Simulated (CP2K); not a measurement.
**One shape, several levels: triplet NBrO**

Wanted: a comparison of 3 runs (UBLYP-D3(BJ)/DZVP-MOLOPT-SR-GTH, UPBE/DZVP-MOLOPT-SR-GTH, UPBE/def2-TZVP) of triplet NBrO. 

The calculation is run with CP2K 2026.2.

4 further runs of the same task are left out: 4 that didn't finish.

## (1) Starting point

NBrO has 3 atoms, charge 0, and is taken as a triplet. SMILES of the parent species: `O=NBr`. The shape is that of a PBE0-D4/def2-TZVP optimisation. That shape belongs to the parent species and isn't relaxed for this state.

Bond lengths: O1–N2 1.126 Å, N2–Br3 2.117 Å. Angles: O1–N2–Br3 114.9°.

## (2) The energy at UBLYP-D3(BJ)/DZVP-MOLOPT-SR-GTH (core potential) (run 1)

Input file molecule.xyz:

```xyz
3

O      0.941780    -0.646800     0.448530
N     -0.044940    -0.636480    -0.092930
Br    -0.896840     1.283280    -0.355590
```

Input file mol.inp:

```
&GLOBAL
   PROJECT_NAME mol
   RUN_TYPE ENERGY
   PRINT_LEVEL MEDIUM
&END GLOBAL

&FORCE_EVAL
   METHOD Quickstep
   &DFT
      BASIS_SET_FILE_NAME BASIS_MOLOPT
      POTENTIAL_FILE_NAME GTH_POTENTIALS
      MULTIPLICITY 3
      UKS T
      &QS
         METHOD GPW
         EPS_DEFAULT 1.0E-10
      &END QS
      &MGRID
         CUTOFF 400
         REL_CUTOFF 50
         NGRIDS 4
      &END MGRID
      &POISSON
         PERIODIC NONE
         POISSON_SOLVER MULTIPOLE
      &END POISSON
      &SCF
         SCF_GUESS ATOMIC
         EPS_SCF 1.0E-06
         MAX_SCF 40
         &OT
            MINIMIZER DIIS
            PRECONDITIONER FULL_ALL
         &END OT
         &OUTER_SCF
            EPS_SCF 1.0E-06
            MAX_SCF 5
         &END OUTER_SCF
      &END SCF
      &XC
         &XC_FUNCTIONAL BLYP
         &END XC_FUNCTIONAL
         &VDW_POTENTIAL
            POTENTIAL_TYPE PAIR_POTENTIAL
            &PAIR_POTENTIAL
               TYPE DFTD3(BJ)
               PARAMETER_FILE_NAME dftd3.dat
               REFERENCE_FUNCTIONAL BLYP
               R_CUTOFF 15
            &END PAIR_POTENTIAL
         &END VDW_POTENTIAL
      &END XC
      &PRINT
         &MOMENTS
            PERIODIC F
            REFERENCE COM
            MAX_MOMENT 1
         &END MOMENTS
         &MO_CUBES
            NLUMO 1
            NHOMO -1
            WRITE_CUBE F
         &END MO_CUBES
         &HIRSHFELD OFF
         &END HIRSHFELD
      &END PRINT
   &END DFT
   &SUBSYS
      &CELL
         ABC 8.8 8.9 7.8
         PERIODIC NONE
      &END CELL
      &TOPOLOGY
         COORD_FILE_NAME molecule.xyz
         COORD_FILE_FORMAT XYZ
         &CENTER_COORDINATES
         &END CENTER_COORDINATES
      &END TOPOLOGY
      &KIND O
         BASIS_SET DZVP-MOLOPT-SR-GTH-q6
         POTENTIAL GTH-BLYP-q6
      &END KIND
      &KIND N
         BASIS_SET DZVP-MOLOPT-SR-GTH-q5
         POTENTIAL GTH-BLYP-q5
      &END KIND
      &KIND Br
         BASIS_SET DZVP-MOLOPT-SR-GTH-q7
         POTENTIAL GTH-BLYP-q7
      &END KIND
   &END SUBSYS
&END FORCE_EVAL
```

Run with:

```bash
$ OMP_NUM_THREADS=1 cp2k.psmp mol.inp > mol.out
```

The program printed:

```text
CP2K| version string:                                       CP2K version 2026.2
[...]
 GLOBAL| Method name                                                        CP2K
[...]
 GLOBAL| Run type                                                         ENERGY
[...]
 DFT| Spin unrestricted (spin-polarized) Kohn-Sham calculation               UKS
 DFT| Multiplicity                                                             3
[...]
 DFT| Charge                                                                   0
[...]
 FUNCTIONAL| BECKE88:
 FUNCTIONAL| LYP:
[...]
 QS| Method:                                                                 GPW
[...]
 QS| Density cutoff [a.u.]:                                                200.0
[...]
 QS| Relative density cutoff [a.u.]:                                        25.0
[...]
                             - Atoms:                                          3
[...]
                             - Spherical basis functions:                     39
[...]
 Number of electrons:                                                         10
[...]
     1 OT DIIS     0.15E+00    0.8     0.12351847       -38.1716283893 -3.82E+01
[...]
     3 OT DIIS     0.15E+00    0.8     0.00000073       -39.1695807283 -4.76E-10
  *** SCF run converged in     3 steps ***
[...]
  Overlap energy of the core charge distribution:               0.00000016943032
  Self energy of the core charge distribution:                -94.29636227695079
  Core Hamiltonian energy:                                     25.31264302981577
  Hartree energy:                                              38.28174403425643
  Exchange-correlation energy:                                 -8.46402872975965
  Dispersion energy:                                           -0.00357695506451
  Total energy:                                               -39.16958072827242
[...]
                     Mulliken Population Analysis
 #  Atom  Element  Kind  Atomic population (alpha,beta) Net charge  Spin moment
       1     O        1         3.198644     2.631892     0.169464     0.566752
       2     N        2         2.975316     2.193197    -0.168513     0.782119
       3     Br       3         3.826041     3.174911    -0.000952     0.651129
 # Total charge and spin       10.000000     8.000000     0.000000     2.000000
[...]
  Dipole moment [Debye]
    X=  0.5703711E-01 Y=  0.1089748E+00 Z=  0.4386060E-01  Total=      0.1305852
[...]
 HOMO - LUMO gap [eV] :    0.981698
 ENERGY| Total FORCE_EVAL ( QS ) energy [hartree]            -39.169580728272422
[...]
```

It took 36 s on 1 thread of Arm Neoverse V2, shared host; peak memory 0.68 GiB.

## (3) A single-point energy at UPBE/DZVP-MOLOPT-SR-GTH (core potential) (run 2)

molecule.xyz is that of step 2.

Input file mol.inp:

```
&GLOBAL
  PROJECT mol
  RUN_TYPE ENERGY
  PRINT_LEVEL MEDIUM
&END GLOBAL

&FORCE_EVAL
  METHOD Quickstep
  &DFT
    BASIS_SET_FILE_NAME BASIS_MOLOPT
    POTENTIAL_FILE_NAME GTH_POTENTIALS
    MULTIPLICITY 3
    UKS T
    ! Quickstep
    &QS
      METHOD GPW
      EPS_DEFAULT 1.0E-10
    &END QS
    ! real-space grids
    &MGRID
      CUTOFF 400
      REL_CUTOFF 50
      NGRIDS 4
    &END MGRID
    ! cluster boundary conditions
    &POISSON
      PERIODIC NONE
      POISSON_SOLVER MULTIPOLE
    &END POISSON
    ! self-consistent field
    &SCF
      SCF_GUESS ATOMIC
      EPS_SCF 1.0E-06
      MAX_SCF 40
      &OT
        MINIMIZER DIIS
        PRECONDITIONER FULL_ALL
      &END OT
      &OUTER_SCF
        EPS_SCF 1.0E-06
        MAX_SCF 5
      &END OUTER_SCF
    &END SCF
    ! functional
    &XC
      &XC_FUNCTIONAL PBE
      &END XC_FUNCTIONAL
    &END XC
    ! extra output
    &PRINT
      &MOMENTS
        PERIODIC F
        REFERENCE COM
        MAX_MOMENT 1
      &END MOMENTS
      &MO_CUBES
        NLUMO 3
        NHOMO -1
        WRITE_CUBE F
      &END MO_CUBES
      &HIRSHFELD OFF
      &END HIRSHFELD
    &END PRINT
  &END DFT
  &SUBSYS
    ! box in angstrom
    &CELL
      ABC 8.8 8.9 7.8
      PERIODIC NONE
    &END CELL
    &TOPOLOGY
      COORD_FILE_NAME molecule.xyz
      COORD_FILE_FORMAT XYZ
      &CENTER_COORDINATES
      &END CENTER_COORDINATES
    &END TOPOLOGY
    &KIND O
      BASIS_SET DZVP-MOLOPT-SR-GTH-q6
      POTENTIAL GTH-PBE-q6
    &END KIND
    &KIND N
      BASIS_SET DZVP-MOLOPT-SR-GTH-q5
      POTENTIAL GTH-PBE-q5
    &END KIND
    &KIND Br
      BASIS_SET DZVP-MOLOPT-SR-GTH-q7
      POTENTIAL GTH-PBE-q7
    &END KIND
  &END SUBSYS
&END FORCE_EVAL
```

Run with:

```bash
$ OMP_NUM_THREADS=1 cp2k.psmp -i mol.inp -o mol.out
```

The program printed:

```text
CP2K| version string:                                       CP2K version 2026.2
[...]
 GLOBAL| Method name                                                        CP2K
[...]
 GLOBAL| Run type                                                         ENERGY
[...]
 DFT| Spin unrestricted (spin-polarized) Kohn-Sham calculation               UKS
 DFT| Multiplicity                                                             3
[...]
 DFT| Charge                                                                   0
[...]
 FUNCTIONAL| PBE:
 QS| Method:                                                                 GPW
[...]
 QS| Density cutoff [a.u.]:                                                200.0
[...]
 QS| Relative density cutoff [a.u.]:                                        25.0
[...]
                             - Atoms:                                          3
[...]
                             - Spherical basis functions:                     39
[...]
 Number of electrons:                                                         10
[...]
     1 OT DIIS     0.15E+00    0.9     0.12449339       -38.2293393876 -3.82E+01
[...]
     5 OT DIIS     0.15E+00    0.9     0.00000040       -39.2357245735 -4.16E-10
  *** SCF run converged in     5 steps ***
[...]
  Overlap energy of the core charge distribution:               0.00000019256139
  Self energy of the core charge distribution:                -94.02211551258432
  Core Hamiltonian energy:                                     25.24397194796188
  Hartree energy:                                              38.06782569520158
  Exchange-correlation energy:                                 -8.52540689660743
  Total energy:                                               -39.23572457346690
[...]
                     Mulliken Population Analysis
 #  Atom  Element  Kind  Atomic population (alpha,beta) Net charge  Spin moment
       1     O        1         3.198976     2.635845     0.165179     0.563132
       2     N        2         2.984014     2.189871    -0.173885     0.794142
       3     Br       3         3.817010     3.174284     0.008705     0.642726
 # Total charge and spin       10.000000     8.000000    -0.000000     2.000000
[...]
  Dipole moment [Debye]
    X=  0.8365498E-01 Y=  0.1085565E+00 Z=  0.5850911E-01  Total=      0.1490167
[...]
 HOMO - LUMO gap [eV] :    0.956070
 ENERGY| Total FORCE_EVAL ( QS ) energy [hartree]            -39.235724573466896
[...]
```

It took 42 s on 1 thread of Arm Neoverse V2, shared host; peak memory 0.65 GiB.

## (4) A single-point energy at UPBE/def2-TZVP (run 3)

Input file gas.inp:

```
&GLOBAL
 PROJECT gas
 RUN_TYPE ENERGY
 PRINT_LEVEL MEDIUM
&END GLOBAL

&FORCE_EVAL
 METHOD QS
 &DFT
  BASIS_SET_FILE_NAME ./def2_tzvp.basis
  POTENTIAL_FILE_NAME POTENTIAL
  CHARGE 0
  MULTIPLICITY 3
  UKS T
  &QS
   METHOD GAPW
   EPS_DEFAULT 1.0E-10
  &END QS
  &MGRID
   CUTOFF 280
   REL_CUTOFF 50
   NGRIDS 4
  &END MGRID
  &POISSON
   PERIODIC NONE
   POISSON_SOLVER MULTIPOLE
  &END POISSON
  &SCF
   SCF_GUESS ATOMIC
   EPS_SCF 1.0E-06
   MAX_SCF 30
   &OT ON
    MINIMIZER DIIS
    PRECONDITIONER FULL_ALL
   &END OT
   &OUTER_SCF
    EPS_SCF 1.0E-06
    MAX_SCF 8
   &END OUTER_SCF
  &END SCF
  &XC
   &XC_FUNCTIONAL
    &GGA_X_PBE
    &END GGA_X_PBE
    &GGA_C_PBE
    &END GGA_C_PBE
   &END XC_FUNCTIONAL
  &END XC
  &PRINT
   &MOMENTS
    PERIODIC F
    REFERENCE COM
    MAX_MOMENT 1
   &END MOMENTS
   &MO_CUBES
    NLUMO 1
    NHOMO -1
    WRITE_CUBE F
   &END MO_CUBES
   &LOWDIN ON
   &END LOWDIN
   &HIRSHFELD OFF
   &END HIRSHFELD
  &END PRINT
 &END DFT
 &SUBSYS
  &CELL
   ABC [angstrom] 8.8 8.9 7.8
   PERIODIC NONE
  &END CELL
  &COORD
   O      0.941780    -0.646800     0.448530
   N     -0.044940    -0.636480    -0.092930
   Br    -0.896840     1.283280    -0.355590
  &END COORD
  &TOPOLOGY
   &CENTER_COORDINATES
   &END CENTER_COORDINATES
  &END TOPOLOGY
  &KIND O
   BASIS_SET def2-TZVP
   POTENTIAL ALL
   LEBEDEV_GRID 194
   RADIAL_GRID 100
  &END KIND
  &KIND N
   BASIS_SET def2-TZVP
   POTENTIAL ALL
   LEBEDEV_GRID 194
   RADIAL_GRID 100
  &END KIND
  &KIND Br
   BASIS_SET def2-TZVP
   POTENTIAL ALL
   LEBEDEV_GRID 194
   RADIAL_GRID 100
  &END KIND
 &END SUBSYS
&END FORCE_EVAL
```

Run with:

```bash
$ OMP_NUM_THREADS=1 cp2k.psmp gas.inp > gas.out
```

The program printed:

```text
CP2K| version string:                                       CP2K version 2026.2
[...]
 GLOBAL| Method name                                                        CP2K
[...]
 GLOBAL| Run type                                                         ENERGY
[...]
 DFT| Spin unrestricted (spin-polarized) Kohn-Sham calculation               UKS
 DFT| Multiplicity                                                             3
[...]
 DFT| Charge                                                                   0
[...]
 FUNCTIONAL| GGA_X_PBE:
[...]
 FUNCTIONAL| GGA_C_PBE:
[...]
 QS| Method:                                                                GAPW
[...]
 QS| Density cutoff [a.u.]:                                                140.0
[...]
 QS| Relative density cutoff [a.u.]:                                        25.0
[...]
                             - Atoms:                                          3
[...]
                             - Spherical basis functions:                    110
[...]
 Number of electrons:                                                         26
[...]
     1 OT DIIS     0.15E+00    1.2     0.33191847     -2570.4440763064 -2.57E+03
[...]
    30 OT DIIS     0.15E+00    1.3     0.00000090     -2703.5320848931 -1.86E-08
  *** SCF run converged in    30 steps ***
[...]
  Overlap energy of the core charge distribution:               0.00000060867037
  Self energy of the core charge distribution:               -811.84193681705472
  Core Hamiltonian energy:                                  -2088.71040053686829
  Hartree energy:                                              91.97429108047962
  Exchange-correlation energy:                                -20.30117231061822
[...]
                     Mulliken Population Analysis
 #  Atom  Element  Kind  Atomic population (alpha,beta) Net charge  Spin moment
       1     O        1         4.303119     3.732417    -0.035537     0.570702
       2     N        2         3.870908     3.082373     0.046719     0.788535
       3     Br       3        17.825973    17.185209    -0.011182     0.640763
 # Total charge and spin       26.000000    24.000000    -0.000000     2.000000
[...]
  Dipole moment [Debye]
    X=  0.7005840E-01 Y=  0.1210424E-01 Z=  0.4145827E-01  Total=      0.0823012
[...]
 WARNING : did not converge in ot_eigensolver
 number of iterations          299  exceeded maximum
 current gradient / target gradient   5.3691696026034569E-005  /    1.0000000000000001E-005
[...]
 HOMO - LUMO gap [eV] :    0.975209
 ENERGY| Total FORCE_EVAL ( QS ) energy [hartree]          -2703.532084893077354
[...]
```

Run time: 81 s. Hardware: 1 thread of Arm Neoverse V2, shared host; peak memory 0.52 GiB.

## (5) The series

```csv
run,level,core potential,virtuals after ot,energy (Eh),dipole moment (D),HOMO energy (eV),⟨S²⟩,wall time
1,UBLYP-D3(BJ)/DZVP-MOLOPT-SR-GTH (core potential),GTH-BLYP,1,-39.169581,0.13,-4.47,2.006,36 s
2,UPBE/DZVP-MOLOPT-SR-GTH (core potential),GTH-PBE,3,-39.235725,0.15,-4.48,2.005,42 s
3,UPBE/def2-TZVP,none,1,-2703.532085,0.08,-4.45,2.004,81 s
```

## (6) Outcome

| quantity | value |
| --- | --- |
| run 3: total energy | -2703.53208 Eh |
| run 3: dipole moment | 0.08 D |
| run 3: HOMO energy (highest over α and β) | -4.45 eV |
| run 3: ⟨S²⟩ | 2.004 |

**Reading.** The dipole moment (its size) runs from 0.08 D (UPBE/def2-TZVP) to 0.15 D (UPBE/DZVP-MOLOPT-SR-GTH). The two ends differ in basis and core potential. Totals of different functionals can't be ranked against each other. Some runs of one species differ in core potentials or relativity; totals across that change don't compare. All runs together took 2.7 min, the longest 81 s.
